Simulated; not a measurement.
# Si5Sn: the cost of one run

Program: an electronic-structure code. Level of theory: DFT PBE, scalar-relativistic, plane waves, PAW. These are calculated values, not measurements.

### Step 1. The starting structure

Symmetry: Pmmm, No. 47, orthorhombic system. Conventional cell: a = 2.918 Å, b = 4.075 Å, c = 8.753 Å, α = 90.00°, β = 90.00°, γ = 90.00°. Si (site symmetry mm2) is surrounded by 8 Si at 2.90 to 2.92 Å and 4 Sn at 2.90 Å. Around Si (site symmetry mm2) lie 11 Si at 2.90 to 2.92 Å and 1 Sn at 2.92 Å. Si (site symmetry mmm) has 12 Si at 2.90 to 2.92 Å as nearest neighbours. Around Sn (site symmetry mmm) lie 10 Si at 2.90 to 2.92 Å and 2 Sn at 2.92 Å.

Structure file:

```
Si Sn
1.0
     2.91752    0.00000    0.00000
     0.00000    4.07475    0.00000
     0.00000    0.00000    8.75256
Si Sn
5 1
Direct
  0.00000 0.00000 0.83333
  0.50000 0.50000 0.66667
  0.00000 0.00000 0.50000
  0.50000 0.50000 0.33333
  0.00000 0.00000 0.16667
  0.50000 0.50000 0.00000
```

The start is an ordering of an alloy on its end members' structure types: elements ordered on the sites of the Na type, Si/Sn on Na (Pmmm, No. 47).

### Step 2. Probe: one point on a coarse mesh

The input, input.yaml:

```yaml
crystal:
  lattice:
    - [2.91751928, 0.0, 0.0]
    - [0.0, 4.07474535, 0.0]
    - [0.0, 0.0, 8.75255784]
  atoms:
    - { symbol: Si, position: [0.0, 0.0, 0.83333333] }
    - { symbol: Si, position: [0.5, 0.5, 0.66666667] }
    - { symbol: Si, position: [0.0, 0.0, 0.5] }
    - { symbol: Si, position: [0.5, 0.5, 0.33333333] }
    - { symbol: Si, position: [0.0, 0.0, 0.16666667] }
    - { symbol: Sn, position: [0.5, 0.5, 0.0] }
basis:
  ecutwfc: 420
kpoints:
  mp_grid: { grid: [6, 4, 2] }
hamiltonian:
  xc: pbe
scf:
  occupations: { method: gaussian, width: 0.1 }
  lower_state_search: "off"
output:
  forces: true
  stress: true
  eigenvalues: true
```

The run is started by

```console
> dft run input.yaml --threads 1 --pin off --max-ram 2560MiB --backend cpu --events-out ev --progress --plain --runs-dir out
```

What time and memory should one allow on 1 thread of Intel Xeon Platinum 8259CL at 2.50GHz (Skylake/Cascade Lake), shared host?

About 5.1 s, with a peak of 0.42 GiB.
